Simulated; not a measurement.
**InAs (Cmcm): the structure under pressure**

Aim: for InAs (Cmcm), follow the structure under pressure.

Method: DFT PBEsol, scalar-relativistic, plane waves, PAW.

## (1) The starting structure

It takes space group Cmcm (No. 63, orthorhombic). The conventional cell has a = 5.300 Å, b = 5.600 Å, c = 5.000 Å, α = 90.00°, β = 90.00°, γ = 90.00°. Around In (site symmetry m2m) lie 6 As at 2.65 to 2.86 Å. As (site symmetry m2m) is surrounded by 6 In at 2.65 to 2.86 Å.

Structure file:

```cif
data_structure
_symmetry_space_group_name_H-M 'Cmcm'
_symmetry_Int_Tables_number 63
_cell_length_a 5.3000
_cell_length_b 5.6000
_cell_length_c 5.0000
_cell_angle_alpha 90.000
_cell_angle_beta 90.000
_cell_angle_gamma 90.000
_cell_volume 148.40
loop_
_atom_site_label
_atom_site_type_symbol
_atom_site_symmetry_multiplicity
_atom_site_Wyckoff_symbol
_atom_site_fract_x
_atom_site_fract_y
_atom_site_fract_z
_atom_site_occupancy
In1 In 4 c 0.50000 0.16000 0.25000 1
As1 As 4 c 0.50000 0.67000 0.25000 1
```

## (2) Cell and atoms relaxed at 20 GPa

The input, input.yaml:

```yaml
crystal:
  lattice:
    - [2.65, -2.8, 0.0]
    - [2.65, 2.8, 0.0]
    - [0.0, 0.0, 5.0]
  atoms:
    - { symbol: In, position: [0.34, 0.66, 0.25] }
    - { symbol: In, position: [0.66, 0.34, 0.75] }
    - { symbol: As, position: [0.83, 0.17, 0.25] }
    - { symbol: As, position: [0.17, 0.83, 0.75] }
scf:
  occupations: { method: gaussian, width: 0.1 }
output:
  forces: true
  stress: true
  eigenvalues: true
  write_density: true
  write_potential: true
  elf: true
  volumetric_format: npy
hamiltonian:
  xc: pbesol
basis:
  ecutwfc: 500
kpoints:
  mp_grid: { grid: [14, 14, 12] }
relax:
  f_tol: 0.005
  max_steps: 60
  cell: { stress_tol: 0.05, p_target: 20 }
```

Run with:

```
$ dft run input.yaml --threads 2 --pin off --max-ram 6144MiB --backend cpu --events-out ev --progress --plain --runs-dir out
```

The log of the run:

```text
Warning: RAYON_NUM_THREADS=2 ignored (pool sized by the plan → 2); use --threads N
Engine: dft, aarch64-unknown-linux-gnu
Pseudopotentials: kind: paw
Pseudopotential: In, paw, valence charge 13, recommended cutoff 420 eV (normal), In.paw
Pseudopotential: As, paw, valence charge 15, recommended cutoff 420 eV (normal), As.paw
Functional definition: PBEsol
  exchange = pbesol_x
  correlation = pbesol_c
Crystal: 4 atoms, lattice volume = 74.200 Å³
Basis set: ecut = 500 eV, 1881 PW (Γ), exchange–correlation on 60×60×80 points (8 copies of the dense FFT grid, shifted against one another)
Bands: 34, of which v1, the nominal top of the filled ones, is band 28 counted from 1 (27 counted from 0)
Symmetry: 8 space group operations
Space group: Cmcm (ITA 63), of the structure as read, at distance tolerance 4.2e-5 Å
k-points: 399 of 2352
Non-local potential: In, projectors of the file, l = 0: 2, l = 1: 2, l = 2: 2, l = 3: 2
Non-local potential: As, projectors of the file, l = 0: 2, l = 1: 2, l = 2: 3, l = 3: 1
PAW form: soft (Blöchl's): semilocal exchange-correlation on the pseudo side does not see the compensation charge
PAW frozen core: In, regenerated for the run's functional, and the local potential with it (the file was generated under x = pbe(κ = 0.804, μ = 0.2195149727645171), c = pbe(β = 0.06672455060314922))
PAW frozen core: As, regenerated for the run's functional, and the local potential with it (the file was generated under x = pbe(κ = 0.804, μ = 0.2195149727645171), c = pbe(β = 0.06672455060314922))
PAW one-centre angular grid: In, 590 points (default); XC on 64 Gauss nodes
PAW one-centre angular grid: As, 590 points (default); XC on 64 Gauss nodes
Initial density: superposition of atomic densities (neutral atoms: chi_scale 0, normalization atom), corrected by the library's trained network
Initial wavefunctions: pseudopotential atomic-orbital guess
Functional: x = pbesol(κ = 0.804, μ = 0.12345679012345678), c = pbesol(β = 0.046)
SCF iter   1: F=—  HF=-20676.235673 eV  |F-HF|=—  |Δ(HF+E_count)|=         —  Δρ=4.73e-3  dr2=1.30e-2  ethr=1.77e-3  ⟨swp⟩=6.7  Hψ=59182  notcnv=0  defer=2
preconditioner: auto → Kerker (q_TF=auto, 2.603 Å⁻¹)  [metal: Δε(μ)=0.010 eV  Ē_g=14.696 eV  σ=0.100 eV  W_gap=0.06  n_scr=24 (ndim 8)  ℏωp=25.9 eV  f_vac=0.000  D(μ)=1.31/eV (n_scr^D=6)]
SCF iter   2: F=—  HF=-20676.230637 eV  |F-HF|=—  |Δ(HF+E_count)|=   5.04e-3  Δρ=2.37e-3  dr2=3.85e-3  ethr=2.32e-5  ⟨swp⟩=2.1  Hψ=27859  notcnv=0  defer=4
SCF iter   3: F=—  HF=-20676.229466 eV  |F-HF|=—  |Δ(HF+E_count)|=   1.17e-3  Δρ=5.74e-4  dr2=3.13e-4  ethr=6.87e-6  ⟨swp⟩=2.0  Hψ=18442  notcnv=0  defer=4
SCF iter   4: F=—  HF=-20676.229415 eV  |F-HF|=—  |Δ(HF+E_count)|=   5.09e-5  Δρ=1.26e-4  dr2=1.22e-5  ethr=5.59e-7  ⟨swp⟩=2.0  Hψ=15954  notcnv=0  defer=4
SCF iter   5: F=—  HF=-20676.229409 eV  |F-HF|=—  |Δ(HF+E_count)|=   6.54e-6  Δρ=4.44e-5  dr2=1.38e-6  ethr=2.18e-8  ⟨swp⟩=2.2  Hψ=24306  notcnv=0  defer=4
SCF iter   6: F=—  HF=-20676.229409 eV  |F-HF|=—  |Δ(HF+E_count)|=   1.26e-8  Δρ=1.26e-5  dr2=1.42e-7  ethr=2.47e-9  ⟨swp⟩=2.0  Hψ=24213  notcnv=0  defer=4
SCF iter   7: F=-20676.229409 eV  HF=-20676.229409 eV  |F-HF|=3.64e-8  |Δ(HF+E_count)|=   1.16e-7  Δρ=3.97e-6  dr2=1.44e-8  ethr=1.79e-10  ⟨swp⟩=11.9  Hψ=99384  notcnv=0
SCF 1 converged in 7 iterations: F = -20676.229409 eV  dr2 = 1.44e-8
  Residual-converged pass: ⟨swp⟩=1.0  Hψ=15163  notcnv=0  max |occ|·‖R‖ = 7.0e-9 eV (tolerance 1.0e-8 eV)  dr2=1.44e-8  dr2_onsite=3.27e-8  max |Δocc| = 5.7e-10
relax step   1: F+E_penalty+E_count = -20676.22940853 eV  Δ(F+E_penalty+E_count) = +0.000e0 eV  max|allowed force component| = 1.000e-1 eV/Å  Δτ_max = 0.0000 Å  P = +19.577 GPa  Ω = 74.200 Å³  (7 SCF iters, dr2 threshold 1.00e-7 eV, accepted)
Crystal: 4 atoms, lattice volume = 73.214 Å³
Basis set: ecut = 500 eV, 1845 PW (Γ), exchange–correlation on 60×60×80 points (8 copies of the dense FFT grid, shifted against one another)
Initial density: handed on by an earlier stage of this run
Initial wavefunctions: those handed on with the density
iter 1 solved again at ethr=3.31e-6 eV; its pass at ethr=3.10e-3 eV (dr2=1.85e-3 eV) is discarded
SCF iter   1: F=—  HF=-20676.115381 eV  |F-HF|=—  |Δ(HF+E_count)|=         —  Δρ=1.84e-3  dr2=1.89e-3  ethr=3.31e-6  ⟨swp⟩=2.1  Hψ=78544  notcnv=0
preconditioner: auto → Kerker (q_TF=auto, 2.609 Å⁻¹)  [metal: Δε(μ)=0.001 eV  Ē_g=14.789 eV  σ=0.100 eV  W_gap=0.00  n_scr=24 (ndim 8)  ℏωp=26.0 eV  f_vac=0.000  D(μ)=1.31/eV (n_scr^D=6)]
SCF iter   2: F=—  HF=-20676.115090 eV  |F-HF|=—  |Δ(HF+E_count)|=   2.91e-4  Δρ=1.12e-3  dr2=8.01e-4  ethr=3.31e-6  ⟨swp⟩=1.0  Hψ=13566  notcnv=0
SCF iter   3: F=—  HF=-20676.114889 eV  |F-HF|=—  |Δ(HF+E_count)|=   2.01e-4  Δρ=1.38e-4  dr2=2.19e-5  ethr=1.43e-6  ⟨swp⟩=2.6  Hψ=21204  notcnv=0
SCF iter   4: F=—  HF=-20676.114878 eV  |F-HF|=—  |Δ(HF+E_count)|=   1.10e-5  Δρ=4.17e-5  dr2=1.35e-6  ethr=3.91e-8  ⟨swp⟩=2.0  Hψ=24746  notcnv=0
SCF iter   5: F=-20676.114877 eV  HF=-20676.114878 eV  |F-HF|=2.78e-7  |Δ(HF+E_count)|=   4.06e-7  Δρ=1.76e-5  dr2=2.20e-7  ethr=7.14e-10  ⟨swp⟩=10.8  Hψ=120883  notcnv=0
SCF 2 converged in 5 iterations: F = -20676.114877 eV  dr2 = 2.20e-7
relax step   2: F+E_penalty+E_count = -20676.11487749 eV  Δ(F+E_penalty+E_count) = +1.145e-1 eV  max|allowed force component| = 2.010e-2 eV/Å  Δτ_max = 0.0256 Å  P = +21.384 GPa  Ω = 73.214 Å³  energy of the carried Pulay correction = +9.096e-5 eV  (5 SCF iters, dr2 threshold 4.00e-7 eV, accepted)
Crystal: 4 atoms, lattice volume = 74.113 Å³
Basis set: ecut = 500 eV, 1869 PW (Γ), exchange–correlation on 60×60×80 points (8 copies of the dense FFT grid, shifted against one another)
iter 1 solved again at ethr=1.16e-6 eV; its pass at ethr=3.10e-3 eV (dr2=6.47e-4 eV) is discarded
SCF iter   1: F=—  HF=-20676.230848 eV  |F-HF|=—  |Δ(HF+E_count)|=         —  Δρ=1.16e-3  dr2=6.08e-4  ethr=1.16e-6  ⟨swp⟩=2.1  Hψ=72371  notcnv=0
preconditioner: auto → Kerker (q_TF=auto, 2.604 Å⁻¹)  [metal: Δε(μ)=0.005 eV  Ē_g=14.735 eV  σ=0.100 eV  W_gap=0.03  n_scr=24 (ndim 8)  ℏωp=25.9 eV  f_vac=0.000  D(μ)=1.33/eV (n_scr^D=6)]
SCF iter   2: F=—  HF=-20676.230697 eV  |F-HF|=—  |Δ(HF+E_count)|=   1.51e-4  Δρ=6.07e-4  dr2=1.72e-4  ethr=1.09e-6  ⟨swp⟩=2.0  Hψ=20626  notcnv=0
SCF iter   3: F=—  HF=-20676.230646 eV  |F-HF|=—  |Δ(HF+E_count)|=   5.15e-5  Δρ=8.73e-5  dr2=4.09e-6  ethr=3.08e-7  ⟨swp⟩=2.1  Hψ=21015  notcnv=0
SCF iter   4: F=—  HF=-20676.230646 eV  |F-HF|=—  |Δ(HF+E_count)|=   5.84e-7  Δρ=2.60e-5  dr2=4.31e-7  ethr=7.14e-10  ⟨swp⟩=11.0  Hψ=121678  notcnv=0
SCF iter   5: F=-20676.230646 eV  HF=-20676.230646 eV  |F-HF|=5.90e-8  |Δ(HF+E_count)|=   3.39e-7  Δρ=9.44e-6  dr2=6.42e-8  ethr=7.14e-10  ⟨swp⟩=9.4  Hψ=115176  notcnv=0
SCF 3 converged in 5 iterations: F = -20676.230646 eV  dr2 = 6.42e-8
  Residual-converged pass: ⟨swp⟩=1.1  Hψ=15201  notcnv=0  max |occ|·‖R‖ = 7.1e-9 eV (tolerance 1.0e-8 eV)  dr2=6.42e-8  dr2_onsite=5.56e-8  max |Δocc| = 5.8e-13
relax step   3: F+E_penalty+E_count = -20676.23064594 eV  Δ(F+E_penalty+E_count) = -1.158e-1 eV  max|allowed force component| = 3.904e-2 eV/Å  Δτ_max = 0.0144 Å  P = +19.567 GPa  Ω = 74.113 Å³  energy of the carried Pulay correction = +8.007e-6 eV  (5 SCF iters, dr2 threshold 4.00e-7 eV, accepted)
[... 10 lines left out ...]
relax step   4: F+E_penalty+E_count = -20676.21457419 eV  Δ(F+E_penalty+E_count) = +1.607e-2 eV  max|allowed force component| = 2.015e-2 eV/Å  Δτ_max = 0.0041 Å  P = +19.885 GPa  Ω = 73.980 Å³  energy of the carried Pulay correction = +2.023e-5 eV  (4 SCF iters, dr2 threshold 4.00e-7 eV, accepted)
[... 9 lines left out ...]
relax step   5: F+E_penalty+E_count = -20676.22548930 eV  Δ(F+E_penalty+E_count) = -1.092e-2 eV  max|allowed force component| = 1.061e-2 eV/Å  Δτ_max = 0.0142 Å  P = +19.846 GPa  Ω = 74.064 Å³  energy of the carried Pulay correction = +1.247e-5 eV  (5 SCF iters, dr2 threshold 9.58e-8 eV, accepted)
[... 9 lines left out ...]
relax step   6: F+E_penalty+E_count = -20676.21802035 eV  Δ(F+E_penalty+E_count) = +7.469e-3 eV  max|allowed force component| = 7.403e-4 eV/Å  Δτ_max = 0.0031 Å  P = +20.003 GPa  Ω = 74.003 Å³  energy of the carried Pulay correction = +1.804e-5 eV  (4 SCF iters, dr2 threshold 1.79e-7 eV, accepted)
Initial wavefunctions: pseudopotential atomic-orbital guess (no wavefunctions were taken with the density)
iter 1 solved again at ethr=7.06e-8 eV; its pass at ethr=3.10e-3 eV (dr2=3.96e-5 eV) is discarded
SCF iter   1: F=—  HF=-20676.218039 eV  |F-HF|=—  |Δ(HF+E_count)|=         —  Δρ=2.27e-5  dr2=1.07e-7  ethr=7.06e-8  ⟨swp⟩=2.7  Hψ=88947  notcnv=0
preconditioner: auto → Kerker (q_TF=auto, 2.604 Å⁻¹)  [metal: Δε(μ)=0.005 eV  Ē_g=14.756 eV  σ=0.100 eV  W_gap=0.03  n_scr=24 (ndim 8)  ℏωp=25.9 eV  f_vac=0.000  D(μ)=1.35/eV (n_scr^D=6)]
SCF iter   2: F=—  HF=-20676.218034 eV  |F-HF|=—  |Δ(HF+E_count)|=   5.36e-6  Δρ=1.25e-5  dr2=4.61e-8  ethr=1.92e-10  ⟨swp⟩=2.3  Hψ=24072  notcnv=0
SCF iter   3: F=—  HF=-20676.218034 eV  |F-HF|=—  |Δ(HF+E_count)|=   6.62e-8  Δρ=1.68e-6  dr2=2.52e-9  ethr=8.23e-11  ⟨swp⟩=3.0  Hψ=24706  notcnv=0
SCF iter   4: F=—  HF=-20676.218034 eV  |F-HF|=—  |Δ(HF+E_count)|=   1.63e-9  Δρ=1.35e-6  dr2=5.76e-10  ethr=4.50e-12  ⟨swp⟩=2.0  Hψ=24743  notcnv=0
SCF iter   5: F=-20676.218034 eV  HF=-20676.218034 eV  |F-HF|=3.64e-12  |Δ(HF+E_count)|=  7.75e-10  Δρ=1.47e-7  dr2=1.31e-11  ethr=1.00e-12  ⟨swp⟩=4.2  Hψ=64475  notcnv=0
SCF 7 converged in 5 iterations: F = -20676.218034 eV  dr2 = 1.31e-11
relax step   7: F+E_penalty+E_count = -20676.21803367 eV  Δ(F+E_penalty+E_count) = -1.332e-5 eV  max|allowed force component| = 8.380e-4 eV/Å  Δτ_max = 0.0000 Å  P = +20.004 GPa  Ω = 74.003 Å³  stress off target by 1.69e-2 GPa  SCF on the basis re-selected at this cell (its energy is not comparable with the rows above)  (5 SCF iters)
basis re-selected at this cell: Δ(F+E_penalty+E_count) = -1.332e-5 eV, ΔP = +0.000 GPa vs the last step (what re-selecting the basis moved, of the pressure what is left beyond the Pulay correction that the steps carried, after the strain that the cell walked since its last selection, with what the two solves' SCF thresholds leave and, on support functions, any second-order correction that the steps lacked; it is no measure of the basis error at this ecutwfc). This SCF's stress stands 1.69e-2 GPa from its target on what of the cell is left free (relax.cell.stress_tol is 5.00e-2 GPa) and its largest allowed force component is 8.38e-4 eV/Å (relax.f_tol is 5.00e-3 eV/Å): within both
SCF converged after 5 iterations
Free energy (F): -20676.218034 eV
Harris-Foulkes:  -20676.218034 eV  (|F-HF|=3.64e-12)
Internal energy: -20676.211273 eV  (E = F + TS)
E sigma→0 (E₀):  -20676.214653 eV
Entropy (-TS):   -0.006760 eV (-1.690 meV/atom)
Fermi energy:    14.184631 eV
--- Per-component energies (eV) ---
  E_band       = -307.880746
  E_kinetic    = 706.335943
  E_local      = -4765.269294  (includes V_loc(G=0)·N_el)
  E_nonlocal   = -599.382031
  E_hartree    = 2430.153165
  E_xc         = -591.681488
  E_vxc        = -367.878934  (∫ρ·V_xc dr)
  E_paw        = -11753.360530  (= ΣΔE_a)
  E_vpaw       = -141.992662  (= ΣTr[D̂ρ^β])
  E_aug_tail   = 0.000004  (compensation charges beyond the density's cutoff)
  E_ewald      = -6105.411703
  E_core_change = 2.404662  (= ΣΔE_core)
  E_smearing   = -0.006760  (= −TS)
  E_closure    = -0.000000  (closes the sum)
  Σ components = -20676.218034   (vs F -20676.218034, Δ=0.00e0)
--- Forces (eV/Å), atoms counted from 1 ---
  atom   1  In    -0.00000000     0.00083798     0.00000000
  atom   2  In     0.00000000    -0.00083798    -0.00000000
  atom   3  As    -0.00000000    -0.00043252     0.00000000
  atom   4  As     0.00000000     0.00043252    -0.00000000
  max |Σ_I F_I| component: 0.00e0 eV/Å
--- Stress (GPa, compression-positive) ---
       19.985987      -0.000000       0.000000
       -0.000000      20.008486      -0.000000
        0.000000      -0.000000      20.016900
  P = ⅓ Tr σ = 20.0038 GPa (200.038 kbar)
--- Band table (eV; the first three rows and the last of 399) ---
  k-point 0: bands = ["-21.4786", "-21.4743", "-21.4739", "-21.4604", "-21.4457", "-21.4406", "-21.4398", "-21.4396", "-21.4388", "-21.4380", "-1.2093", "-0.8174", "-0.7627", "-0.7439", "-0.6711", "-0.6526", "-0.6098", "-0.6052", "-0.5631", "-0.4797", "-0.1480", "4.4663", "7.7436", "10.4823", "10.7653", "10.9950", "12.6354", "14.4696", "14.5969", "14.8295", "18.0610", "19.1864", "20.6012", "21.2104"]
  k-point 1: bands = ["-21.4787", "-21.4744", "-21.4736", "-21.4607", "-21.4456", "-21.4407", "-21.4403", "-21.4391", "-21.4390", "-21.4377", "-1.2053", "-0.8083", "-0.7708", "-0.7469", "-0.6783", "-0.6506", "-0.6146", "-0.6004", "-0.5581", "-0.4814", "-0.1030", "4.2514", "7.9483", "10.5214", "10.8769", "11.0229", "12.6114", "13.7629", "14.4627", "15.5689", "18.0244", "19.3381", "20.2797", "21.2597"]
  k-point 2: bands = ["-21.4787", "-21.4747", "-21.4728", "-21.4615", "-21.4451", "-21.4408", "-21.4408", "-21.4397", "-21.4384", "-21.4372", "-1.1925", "-0.7982", "-0.7831", "-0.7540", "-0.6954", "-0.6441", "-0.6271", "-0.5879", "-0.5470", "-0.4804", "0.0275", "3.7409", "8.4132", "10.6376", "11.1050", "11.2189", "12.5391", "12.9600", "14.1273", "16.4449", "17.9382", "19.7098", "19.7203", "21.3531"]
  k-point 398: bands = ["-21.4769", "-21.4769", "-21.4670", "-21.4670", "-21.4432", "-21.4432", "-21.4398", "-21.4398", "-21.4347", "-21.4347", "-1.1561", "-1.1561", "-0.8355", "-0.8355", "-0.6409", "-0.6409", "-0.5475", "-0.5475", "-0.5098", "-0.5098", "4.1387", "4.1387", "8.0206", "8.0206", "8.8479", "8.8479", "9.0492", "9.0492", "16.8332", "16.8332", "19.7298", "19.7298", "21.6495", "21.6495"]
--- Relaxed structure (6 steps of the walk, 6 accepted, 1 SCFs on fresh bases) ---
  F+E_penalty+E_count = -20676.21803367 eV   max|allowed force component| = 8.380e-4 eV/Å   (the final SCF, on the basis selected at the relaxed cell)
  cell:  # Å, volume = 74.0034 Å³
    - [2.6509499657116513, -2.7492059673102283, -6.783193914036414e-34]
    - [2.6509499657116513, 2.7492059673102283, 6.508199566170076e-33]
    - [5.499886957326826e-33, 6.416534783547963e-33, 5.077067394288654]
  atoms:
    - { symbol: In, position: [0.3334433292083774, 0.6665566707916228, 0.25] }
    - { symbol: In, position: [0.6665566707916228, 0.3334433292083774, 0.75] }
    - { symbol: As, position: [0.8283862125044521, 0.17161378749554795, 0.25] }
    - { symbol: As, position: [0.17161378749554795, 0.8283862125044521, 0.75] }
```

Wall time 5.6 min (2 threads of Arm Neoverse V1, shared host); peak memory 1.1 GiB.

Step by step:

```
step  energy from step 1 (eV/cell)  largest force component (eV/Å)  pressure (GPa)  volume (Å³)
   1                        0.0000                          0.1000           19.58        74.20
   2                        0.1145                          0.0201           21.38        73.21
   3                       -0.0012                          0.0390           19.57        74.11
   4                        0.0148                          0.0201           19.88        73.98
   5                        0.0039                          0.0106           19.85        74.06
   6                        0.0114                          0.0007           20.00        74.00
   7                        0.0114                          0.0008           20.00        74.00
```

Step 1 is the start. Step 7 repeats the geometry before it on a plane-wave basis chosen anew for that cell, so its energy need not be comparable with the rows above.

Lengths and angles in the start's conventional setting:

«Before» is this run's own start.

|  | before | after | change |
| --- | --- | --- | --- |
| a (Å) | 5.300 | 5.302 | 0.0 % |
| b (Å) | 5.600 | 5.498 | -1.8 % |
| c (Å) | 5.000 | 5.077 | +1.5 % |
| volume (Å³/atom) | 18.55 | 18.50 | -0.3 % |
| shortest distance (Å) | 2.651 | 2.651 | 0.0 % |
| space group (0.01 Å) | Cmcm | Cmcm | same |

The run keeps the 8 symmetry operations of the start, so it could not have lowered the symmetry.

The maps below are laid out on this run's own conventional cell (a, b, c = 5.302, 5.498, 5.077 Å).

Density in a lattice plane of the grid's cell (edges 5.50 and 5.08 Å, at 0.000 of the third edge), which holds In and As.

Ten even steps from '0' (0.17 e/Å³) to '9' (25.45 e/Å³):
```
000000000000000000000000
000000000000000000000000
000000122110000000133210
000000134320000000389720
000000134320000000389720
000000122110000000133210
000000000000000000000000
000000000000000000000000
000000000000000000000000
000000000000000000000000
000000000000000000000000
001233100000001122100000
002798300000002343100000
002798300000002343100000
001233100000001122100000
000000000000000000000000
000000000000000000000000
000000000000000000000000
```
Columns run along the first of these edges and rows up along the second, over one cell in 24 and 18 even steps from the bottom left corner. Atoms in the plane (fractional): In at (0.67, 0.25), In at (0.33, 0.75), As at (0.17, 0.25), As at (0.83, 0.75).

ELF in the same plane.

Values, 12 rows by 12 columns:
```
0.43 0.26 0.24 0.24 0.25 0.25 0.22 0.38 0.60 0.66 0.64 0.60
0.63 0.35 0.23 0.16 0.04 0.16 0.24 0.43 0.63 0.49 0.32 0.55
0.68 0.38 0.25 0.04 0.00 0.06 0.25 0.43 0.62 0.30 0.26 0.41
0.63 0.35 0.23 0.16 0.04 0.16 0.24 0.43 0.63 0.49 0.32 0.55
0.43 0.26 0.24 0.24 0.25 0.25 0.22 0.38 0.60 0.66 0.64 0.60
0.21 0.37 0.53 0.45 0.31 0.26 0.24 0.26 0.31 0.45 0.53 0.37
0.43 0.60 0.64 0.66 0.60 0.38 0.22 0.25 0.25 0.24 0.24 0.26
0.63 0.55 0.32 0.49 0.63 0.43 0.24 0.16 0.04 0.16 0.23 0.35
0.68 0.41 0.26 0.30 0.62 0.43 0.25 0.06 0.00 0.04 0.25 0.38
0.63 0.55 0.32 0.49 0.63 0.43 0.24 0.16 0.04 0.16 0.23 0.35
0.43 0.60 0.64 0.66 0.60 0.38 0.22 0.25 0.25 0.24 0.24 0.26
0.21 0.37 0.53 0.45 0.31 0.26 0.24 0.26 0.31 0.45 0.53 0.37
```
Columns run along the first of these edges and rows up along the second, over one cell in 12 and 12 even steps from the bottom left corner. Atoms in the plane (fractional): In at (0.67, 0.25), In at (0.33, 0.75), As at (0.17, 0.25), As at (0.83, 0.75).

Both are smooth fields of the valence electrons: close to the nuclei they are not physical.

The highest ELF values outside the cores: 0.71 on the As–In line, 1.0 Å from As; 0.68 in the shell around As, 0.9 Å from As.

(Continued in part 2 of 4.)
